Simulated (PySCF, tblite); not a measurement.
# C₅H₁₁NS: Lewis adducts, NMR shifts, part 2 of 3

tblite 0.8.0 and PySCF 2.14.0. Atoms count from 0. Earlier steps stand in the parts before.

### 10 Geometry optimisation with GFN2-xTB

This step treats C₅H₁₁FNS−, `CC(C)C[C@@](N)(F)[S-]`.

Job settings and geometry (Å):

```
{"job": {"kind": "relax", "xc": "GFN2-xTB", "basis": "xTB"}, "charge": -1, "multiplicity": 1}
C     -1.543800     1.522000     0.065000
C     -0.808600     0.231200     0.229400
C     -1.110200    -0.787800    -0.842400
C      0.707400     0.505400     0.309500
C      1.522500    -0.739500     0.662700
N      2.419100    -1.087400    -0.283500
S      1.311300    -1.594100     2.035900
H     -2.634800     1.357900     0.065600
H     -1.336600     2.232900     0.881600
H     -1.307000     2.014200    -0.878100
H     -1.090000    -0.225700     1.215100
H     -2.216200    -0.996700    -0.876600
H     -0.848100    -0.391200    -1.821400
H     -0.602500    -1.740300    -0.693800
H      0.897600     1.245500     1.125500
H      1.044500     0.942700    -0.599600
H      3.013300    -1.893400    -0.111900
H      2.545100    -0.566800    -1.131800
F      2.593400    -0.319900     1.402000
```

What it wrote:

```text
step      E/eV     max force
  0    -741.86188   11.365
  1    -744.75604    4.624
  2    -745.82357    2.577
  3    -746.20717    1.838
  4    -746.37289    1.637
  5    -746.53434    0.882
  6    -746.59434    0.715
  7    -746.62422    0.432
  8    -746.64357    0.380
  9    -746.65745    0.375
 10    -746.66692    0.338
 11    -746.67396    0.255
 12    -746.67907    0.197
 13    -746.68299    0.155
 14    -746.68695    0.198
 15    -746.69148    0.192
 16    -746.69631    0.189
 17    -746.70106    0.220
 18    -746.70595    0.196
 19    -746.71166    0.212
 20    -746.71806    0.209
 21    -746.72394    0.191
 22    -746.72863    0.181
 23    -746.73240    0.144
 24    -746.73553    0.140
 25    -746.73812    0.136
 26    -746.74034    0.136
 27    -746.74234    0.127
 28    -746.74430    0.162
 29    -746.74624    0.134
 30    -746.74817    0.078
 31    -746.74903    0.067
 32    -746.75012    0.069
 33    -746.75075    0.050
 34    -746.75123    0.052
 35    -746.75165    0.049
 36    -746.75209    0.055
 37    -746.75245    0.046
 38    -746.75278    0.047
 39    -746.75317    0.047
 40    -746.75378    0.062
 41    -746.75464    0.087
 42    -746.75555    0.081
 43    -746.75634    0.069
 44    -746.75710    0.073
 45    -746.75800    0.079
 46    -746.75888    0.084
 47    -746.75948    0.047
 48    -746.75983    0.041
 49    -746.76015    0.043
 50    -746.76055    0.064
 51    -746.76101    0.063
 52    -746.76143    0.044
 53    -746.76187    0.057
 54    -746.76244    0.066
 55    -746.76317    0.074
 56    -746.76397    0.068
 57    -746.76469    0.069
 58    -746.76534    0.069
 59    -746.76593    0.054
 60    -746.76637    0.044
 61    -746.76659    0.046
 62    -746.76671    0.037
 63    -746.76683    0.042
 64    -746.76695    0.044
 65    -746.76711    0.054
 66    -746.76731    0.055
 67    -746.76754    0.048
 68    -746.76785    0.041
 69    -746.76816    0.039
 70    -746.76842    0.037
 71    -746.76867    0.043
 72    -746.76901    0.045
 73    -746.76941    0.050
 74    -746.76974    0.036
 75    -746.76995    0.032
 76    -746.77008    0.031
 77    -746.77019    0.030
 78    -746.77031    0.024
 79    -746.77046    0.028
 80    -746.77066    0.039
 81    -746.77101    0.051
 82    -746.77149    0.057
 83    -746.77201    0.055
 84    -746.77251    0.058
 85    -746.77304    0.056
 86    -746.77360    0.056
 87    -746.77419    0.058
 88    -746.77469    0.060
 89    -746.77521    0.050
 90    -746.77575    0.049
 91    -746.77637    0.044
 92    -746.77670    0.044
 93    -746.77702    0.042
 94    -746.77730    0.038
 95    -746.77764    0.040
 96    -746.77794    0.045
 97    -746.77820    0.041
 98    -746.77843    0.036
 99    -746.77867    0.031
100    -746.77887    0.026
101    -746.77900    0.024
102    -746.77909    0.025
103    -746.77920    0.024
104    -746.77933    0.024
105    -746.77945    0.021
106    -746.77954    0.024
107    -746.77961    0.018
108    -746.77967    0.017
109    -746.77972    0.019
110    -746.77978    0.015
111    -746.77984    0.017
112    -746.77991    0.016
113    -746.77997    0.016
114    -746.78003    0.020
115    -746.78009    0.020
116    -746.78018    0.021
117    -746.78030    0.021
118    -746.78040    0.020
119    -746.78048    0.018
120    -746.78054    0.015
121    -746.78060    0.015
122    -746.78064    0.012
123    -746.78066    0.006
```

Relaxation path: (not every step is listed)

```tsv
step	energy from step 0 (eV)	largest force (eV/Å)
0	0.0000	11.3649
1	-2.8942	4.6243
2	-3.9617	2.5766
3	-4.3453	1.8380
4	-4.5110	1.6366
5	-4.6725	0.8822
6	-4.7325	0.7148
7	-4.7623	0.4322
8	-4.7817	0.3805
19	-4.8498	0.2119
30	-4.8863	0.0778
41	-4.8928	0.0869
52	-4.8995	0.0437
63	-4.9049	0.0424
74	-4.9079	0.0356
85	-4.9112	0.0557
96	-4.9161	0.0453
107	-4.9177	0.0182
118	-4.9185	0.0198
119	-4.9186	0.0185
120	-4.9187	0.0153
121	-4.9187	0.0146
122	-4.9188	0.0119
123	-4.9188	0.0061
```

Close pairs (by a distance rule), those that changed most:

```tsv
bond	before (Å)	after (Å)	change (Å)
C4–F18	1.367	1.512	+0.144
C4–S6	1.631	1.750	+0.118
C4–N5	1.349	1.425	+0.076
C2–H11	1.126	1.090	-0.036
C0–C1	1.495	1.528	+0.033
C3–H15	1.064	1.096	+0.033
C1–H10	1.122	1.096	-0.027
C3–H14	1.118	1.092	-0.025
```

The final coordinates are the input of the step that follows.

### 11 Harmonic vibrations with GFN2-xTB

Job settings and geometry (Å):

```
{"job": {"kind": "ir", "xc": "GFN2-xTB", "basis": "xTB"}, "charge": -1, "multiplicity": 1}
C     -1.627047     1.407441     0.207374
C     -0.708459     0.186839     0.209116
C     -0.942842    -0.653746    -1.041785
C      0.752650     0.614177     0.327458
C      1.671815    -0.519239     0.790781
N      1.915364    -1.466305    -0.245616
S      1.169468    -1.296985     2.275349
H     -2.669522     1.101048     0.123763
H     -1.510231     1.976596     1.127167
H     -1.392692     2.060504    -0.634187
H     -0.926788    -0.427427     1.089888
H     -1.968949    -1.019932    -1.070345
H     -0.760717    -0.062499    -1.940459
H     -0.261717    -1.499668    -1.035418
H      0.839154     1.402649     1.078695
H      1.120176     1.006843    -0.627993
H      2.420898    -2.256348     0.141262
H      2.452706    -1.052949    -1.003681
F      2.983086     0.207996     0.981706
```

What it wrote:

```text
mode    cm-1     km/mol
  1      43.7      2.34
  2     102.7      9.69
  3     158.6      6.36
  4     214.3      1.03
  5     232.9      1.13
  6     253.6     15.61
  7     283.5      6.79
  8     305.1     12.61
  9     313.0     19.65
 10     326.9     28.41
 11     396.9     12.14
 12     411.2     54.81
 13     428.7     38.84
 14     461.1     58.67
 15     590.4     97.14
 16     669.8      8.58
 17     865.1     42.10
 18     894.9     63.62
 19     923.1    112.31
 20     938.4     29.91
 21     948.5      2.05
 22     987.6      2.64
 23    1005.7      1.84
 24    1066.4     12.27
 25    1148.6      6.15
 26    1182.7     78.76
 27    1188.4     40.47
 28    1217.4     68.22
 29    1241.0     40.93
 30    1277.4     11.77
 31    1332.9      5.51
 32    1346.3      7.99
 33    1395.0      3.63
 34    1408.3      0.57
 35    1472.5      1.14
 36    1500.1      2.71
 37    1505.4      1.81
 38    1512.0      0.44
 39    1515.2      2.20
 40    1527.7     34.67
 41    2904.9     81.78
 42    2926.3     10.51
 43    2974.4     31.01
 44    2983.1     20.24
 45    2991.5    143.84
 46    2996.9      8.47
 47    3003.9    137.53
 48    3026.7     46.29
 49    3055.0      6.59
 50    3332.0     57.56
 51    3404.4      9.95
ZPE 407.880  H(298)-E 437.078  G(298)-E 317.278 kJ/mol  S 401.81 J/(mol K)
```

The strongest bands and the atoms that carry them (share of the mass-weighted mode):

```tsv
cm⁻¹	km/mol	atoms
590	97.1	C4 64 %
895	63.6	N5 14 %, H16 12 %, C3 11 %
923	112.3	H17 18 %, H16 16 %, C3 14 %, N5 12 %
1183	78.8	C4 34 %, C1 13 %
1217	68.2	C4 34 %, H16 22 %, H17 11 %
2905	81.8	H15 91 %
2992	143.8	H9 61 %, H12 18 %
3004	137.5	H7 55 %, H11 28 %
```

### 12 Relaxing the molecule at PBE0-D3(BJ)/ma-def2-SVP

This step treats C5H11FNS−, `CC(C)C[C@@](N)(F)[S-]`.

Settings changed since step 11:

```diff
@@ -1,2 +1,2 @@
-{"job": {"kind": "ir", "xc": "GFN2-xTB", "basis": "xTB"}, "charge": -1, "multiplicity": 1}
+{"job": {"xc": "PBE0", "basis": "ma-def2-SVP", "d3": "d3bj", "grid": 1, "kind": "geom"}, "charge": -1, "multiplicity": 1}
 C     -1.627047     1.407441     0.207374
```

What it wrote:

```text
step   0  E = -749.11567517  max force = 0.013962
step   1  E = -749.11823462  max force = 0.012235
step   2  E = -749.11849373  max force = 0.006140
step   3  E = -749.11880671  max force = 0.004759
step   4  E = -749.11894682  max force = 0.000633
step   5  E = -749.11896506  max force = 0.000165
step   6  E = -749.11900715  max force = 0.000364
step   7  E = -749.11902787  max force = 0.000329
step   8  E = -749.11903431  max force = 0.000122
optimisation converged
```

Run time: 2.8 min. Hardware: 1 thread of Arm Neoverse V2, shared host; peak memory 0.9 GiB.

Along the way:

```tsv
step	energy from step 0 (eV)	largest force component (eV/Å)
0	0.0000	0.7180
1	-0.0696	0.6291
2	-0.0767	0.3157
3	-0.0852	0.2447
4	-0.0890	0.0326
5	-0.0895	0.0085
6	-0.0907	0.0187
7	-0.0912	0.0169
8	-0.0914	0.0063
```

Distances of close pairs at the start and the end, largest changes first:

```tsv
bond	before (Å)	after (Å)	change (Å)
C4–F18	1.512	1.476	-0.036
C4–S6	1.750	1.780	+0.030
C2–H12	1.091	1.106	+0.015
C0–H9	1.091	1.105	+0.015
C0–H8	1.088	1.103	+0.015
C2–H11	1.090	1.104	+0.014
C0–H7	1.090	1.104	+0.014
C3–H15	1.096	1.110	+0.013
```

The end geometry stands in the next job.

```tsv
at the end point	value
point group (found at 0.08 Å tolerance)	C1
rotational constants (GHz, main isotopes)	2.355, 1.049, 1.016
```

### 13 Single point (C5H11FNS−): wB97X-D3(BJ)/ma-def2-SVP

Geometry: PBE0-D3(BJ)/ma-def2-SVP.

Job settings and geometry (Å):

```
{"job": {"kind": "sp", "xc": "wB97X", "basis": "ma-def2-SVP", "d3": "d3bj", "grid": 2}, "charge": -1, "multiplicity": 1}
C     -1.670752     1.361834     0.198299
C     -0.746896     0.148662     0.255591
C     -1.002645    -0.787233    -0.919036
C      0.707485     0.600435     0.366086
C      1.747042    -0.470677     0.716095
N      2.073346    -1.274681    -0.425221
S      1.371273    -1.458808     2.148256
H     -2.731060     1.058502     0.155876
H     -1.540221     2.008048     1.082019
H     -1.467710     1.977866    -0.696873
H     -0.948904    -0.412730     1.185575
H     -2.061063    -1.100310    -0.948836
H     -0.771011    -0.290598    -1.879531
H     -0.364532    -1.678159    -0.845018
H      0.780358     1.356743     1.162616
H      1.018800     1.096389    -0.576714
H      2.629811    -2.064907    -0.107298
H      2.607927    -0.726608    -1.099363
F      2.940689     0.359701     0.969018
```

What it wrote:

```text
coarse grid: 16024 points
cycle   1  E = -749.5699241614  dE =  8.359e-01  |g| = 7.373e-01  |ddm| = 5.607e+00
cycle   2  E = -749.6178707887  dE = -4.795e-02  |g| = 7.360e-01  |ddm| = 3.440e+00
cycle   3  E = -749.7146479921  dE = -9.678e-02  |g| = 9.121e-02  |ddm| = 1.315e+00
cycle   4  E = -749.7164611005  dE = -1.813e-03  |g| = 3.765e-02  |ddm| = 3.312e-01
cycle   5  E = -749.7168146135  dE = -3.535e-04  |g| = 1.016e-02  |ddm| = 1.176e-01
cycle   6  E = -749.7168444827  dE = -2.987e-05  |g| = 3.103e-03  |ddm| = 4.433e-02
cycle   7  E = -749.7168495465  dE = -5.064e-06  |g| = 7.288e-04  |ddm| = 2.447e-02
final grid: 149480 points
cycle   8  E = -749.7963026782  dE = -3.137e-05  |g| = 4.391e-03  |ddm| = 6.260e-02
cycle   9  E = -749.7963036549  dE = -9.767e-07  |g| = 4.266e-03  |ddm| = 1.173e-02
cycle  10  E = -749.7963068809  dE = -3.226e-06  |g| = 3.909e-04  |ddm| = 5.282e-03
cycle  11  E = -749.7963069130  dE = -3.217e-08  |g| = 2.478e-04  |ddm| = 1.747e-03
cycle  12  E = -749.7963069287  dE = -1.562e-08  |g| = 4.370e-05  |ddm| = 7.100e-04
cycle  13  E = -749.7963069295  dE = -8.149e-10  |g| = 1.809e-05  |ddm| = 3.190e-04
converged SCF energy = -749.7963069295
```

It took 18 s on 1 thread of Arm Neoverse V2, shared host; peak memory 0.99 GiB.

### 14 Lewis adducts: wB97X-D3(BJ)/ma-def2-SVP

This step combines the energies above: geometries from PBE0-D3(BJ)/ma-def2-SVP, zero-point and thermal terms from GFN2-xTB.

Job settings and geometry (Å):

```
{"job": {"kind": "la", "atoms": [4], "partners": ["H-", "F-"], "geom": {"xc": "PBE0", "basis": "ma-def2-SVP", "d3": "d3bj", "grid": 1}, "level": {"xc": "wB97X", "basis": "ma-def2-SVP", "d3": "d3bj"}}, "charge": 0, "multiplicity": 1}
C     -1.560035     1.528095     0.070302
C     -0.797916     0.222515     0.252416
C     -1.127655    -0.780147    -0.845621
C      0.709898     0.490825     0.330131
C      1.525729    -0.735670     0.651353
N      2.430099    -1.085696    -0.274770
S      1.310905    -1.599947     2.046930
H     -2.646291     1.348846     0.060561
H     -1.345570     2.239767     0.882795
H     -1.297633     2.016925    -0.883372
H     -1.083040    -0.221762     1.221926
H     -2.207748    -0.990019    -0.876523
H     -0.836885    -0.393529    -1.837999
H     -0.609958    -1.738374    -0.684893
H      0.905038     1.228584     1.124954
H      1.050901     0.940772    -0.620571
H      3.012053    -1.899592    -0.114883
H      2.548616    -0.555343    -1.128309
```

Output (the driver's rows laid out field by field):

```text
Lewis adducts, wB97X-D3(BJ)/ma-def2-SVP // PBE0-D3(BJ)/ma-def2-SVP

row 1
  formula                 C5H12NS
  charge                  -1
  multiplicity            1
  smiles                  CC(C)C[C@@H](N)[S-]
  kept                    yes
  pieces                  1
  point_group             C1
  partner                 H-
  start_atom              4
  bound_to                4 C 1.106
  nearest                 4 C 1.106
  parent_bonds_kept       yes
  electronic              263.32
  enthalpy                240.66
  free_energy             208.47
  partner_charge          0.098

row 2
  formula                 C5H11FNS
  charge                  -1
  multiplicity            1
  smiles                  CC(C)C[C@@](N)(F)[S-]
  kept                    yes
  pieces                  1
  point_group             C1
  partner                 F-
  start_atom              4
  bound_to                4 C 1.476
  nearest                 4 C 1.476
  parent_bonds_kept       yes
  electronic              117.04
  enthalpy                116.28
  free_energy             77.95
  partner_charge          -0.44
```

Wall time 6.8 min (1 thread of Arm Neoverse V2, shared host); peak memory 0.44 GiB.

Some single points behind these values are not shown above.

Energy given off on binding (kJ/mol, gas phase, 298 K for the thermal columns):

```tsv
partner	nearest atom	electronic	enthalpy	free energy
H-	C4, 1.11 Å	263.3	240.7	208.5
F-	C4, 1.48 Å	117.0	116.3	78.0
```

### 15 NMR shifts: GIAO PBE0/pcSseg-1

Settings changed since step 14:

```diff
@@ -1,2 +1,2 @@
-{"job": {"kind": "la", "atoms": [4], "partners": ["H-", "F-"], "geom": {"xc": "PBE0", "basis": "ma-def2-SVP", "d3": "d3bj", "grid": 1}, "level": {"xc": "wB97X", "basis": "ma-def2-SVP", "d3": "d3bj"}}, "charge": 0, "multiplicity": 1}
+{"job": {"kind": "nmr", "xc": "PBE0", "basis": "pcSseg-1", "pop": false}, "charge": 0, "multiplicity": 1}
 C     -1.560035     1.528095     0.070302
```

Level: GIAO PBE0/pcSseg-1 NMR shielding, non-relativistic, gas phase.

What it wrote:

```text
coarse grid: 14936 points
cycle   1  E = -649.5005052500  dE =  6.942e-01  |g| = 4.906e-01  |ddm| = 3.697e+00
cycle   2  E = -649.4038362189  dE =  9.667e-02  |g| = 7.802e-01  |ddm| = 1.601e+00
cycle   3  E = -649.5693942231  dE = -1.656e-01  |g| = 1.882e-01  |ddm| = 1.093e+00
cycle   4  E = -649.5779562200  dE = -8.562e-03  |g| = 3.836e-02  |ddm| = 2.252e-01
cycle   5  E = -649.5783277674  dE = -3.715e-04  |g| = 1.200e-02  |ddm| = 6.215e-02
cycle   6  E = -649.5783674218  dE = -3.965e-05  |g| = 2.666e-03  |ddm| = 1.653e-02
cycle   7  E = -649.5783687618  dE = -1.340e-06  |g| = 9.168e-04  |ddm| = 2.952e-03
final grid: 137872 points
cycle   8  E = -649.6207081372  dE = -3.540e-05  |g| = 1.100e-02  |ddm| = 3.273e-02
cycle   9  E = -649.6206501476  dE =  5.799e-05  |g| = 1.818e-02  |ddm| = 2.956e-02
cycle  10  E = -649.6207377868  dE = -8.764e-05  |g| = 2.568e-03  |ddm| = 2.238e-02
cycle  11  E = -649.6207396431  dE = -1.856e-06  |g| = 2.630e-04  |ddm| = 3.142e-03
cycle  12  E = -649.6207396575  dE = -1.443e-08  |g| = 1.048e-04  |ddm| = 4.225e-04
cycle  13  E = -649.6207396601  dE = -2.571e-09  |g| = 3.396e-05  |ddm| = 1.274e-04
cycle  14  E = -649.6207396603  dE = -2.626e-10  |g| = 8.214e-06  |ddm| = 4.124e-05
converged SCF energy = -649.6207396603

GIAO shielding tensors (ppm)
atom      isotropic    diamagn.    paramagn.     s11        s22        s33       span
  0 C      159.951     246.400     -86.449    143.307    150.529    186.018     42.711
  1 C      151.635     246.332     -94.697    140.838    152.098    161.970     21.132
  2 C      163.056     248.582     -85.525    148.755    155.857    184.557     35.802
  3 C      127.823     250.274    -122.451    105.449    123.830    154.191     48.742
  4 C      -31.225     256.167    -287.392   -191.473    -28.297    126.095    317.569
  5 N      110.788     319.274    -208.486     -4.567    124.929    212.002    216.569
  6 S      209.791    1057.249    -847.458   -110.564     88.657    651.280    761.844
  7 H       30.130      28.948       1.182     25.995     27.421     36.973     10.979
  8 H       30.140      29.370       0.770     25.773     27.855     36.792     11.019
  9 H       30.646      30.022       0.624     26.986     28.757     36.197      9.212
 10 H       28.992      31.830      -2.837     24.722     28.278     33.977      9.254
 11 H       30.355      30.022       0.334     26.129     27.588     37.349     11.220
 12 H       31.100      31.441      -0.341     27.995     28.763     36.541      8.546
 13 H       29.928      30.863      -0.935     24.816     30.203     34.765      9.949
 14 H       28.757      31.486      -2.728     24.866     28.702     32.705      7.839
 15 H       29.864      34.135      -4.271     26.262     31.119     32.210      5.948
 16 H       25.053      30.017      -4.963     21.192     21.638     32.331     11.139
 17 H       25.436      32.634      -7.198     20.749     23.139     32.421     11.672
```

It took 22 s on 1 thread of Arm Neoverse V2, shared host; peak memory 1.1 GiB.

No reference compound was run at this level, so shieldings alone are listed. Atoms listed in one row are averaged.

```tsv
atoms	environment	σ (ppm)
C4	thiocarbonyl carbon	-31.2
C3	sp3 CH2	127.8
C1	sp3 CH	151.6
C0, C2	methyl carbon	161.5
H16	hydrogen on a thioamide-type nitrogen	25.05
H17	hydrogen on a thioamide-type nitrogen	25.44
H10	hydrogen on an sp3 CH	28.99
H14, H15	hydrogen on an sp3 CH2	29.31
H7, H8, H9, H11, H12, H13	hydrogen on a methyl carbon	30.38
N5	thioamide-type nitrogen	110.8
S6	thione sulfur	210
```

(Continued in part 3 of 3.)
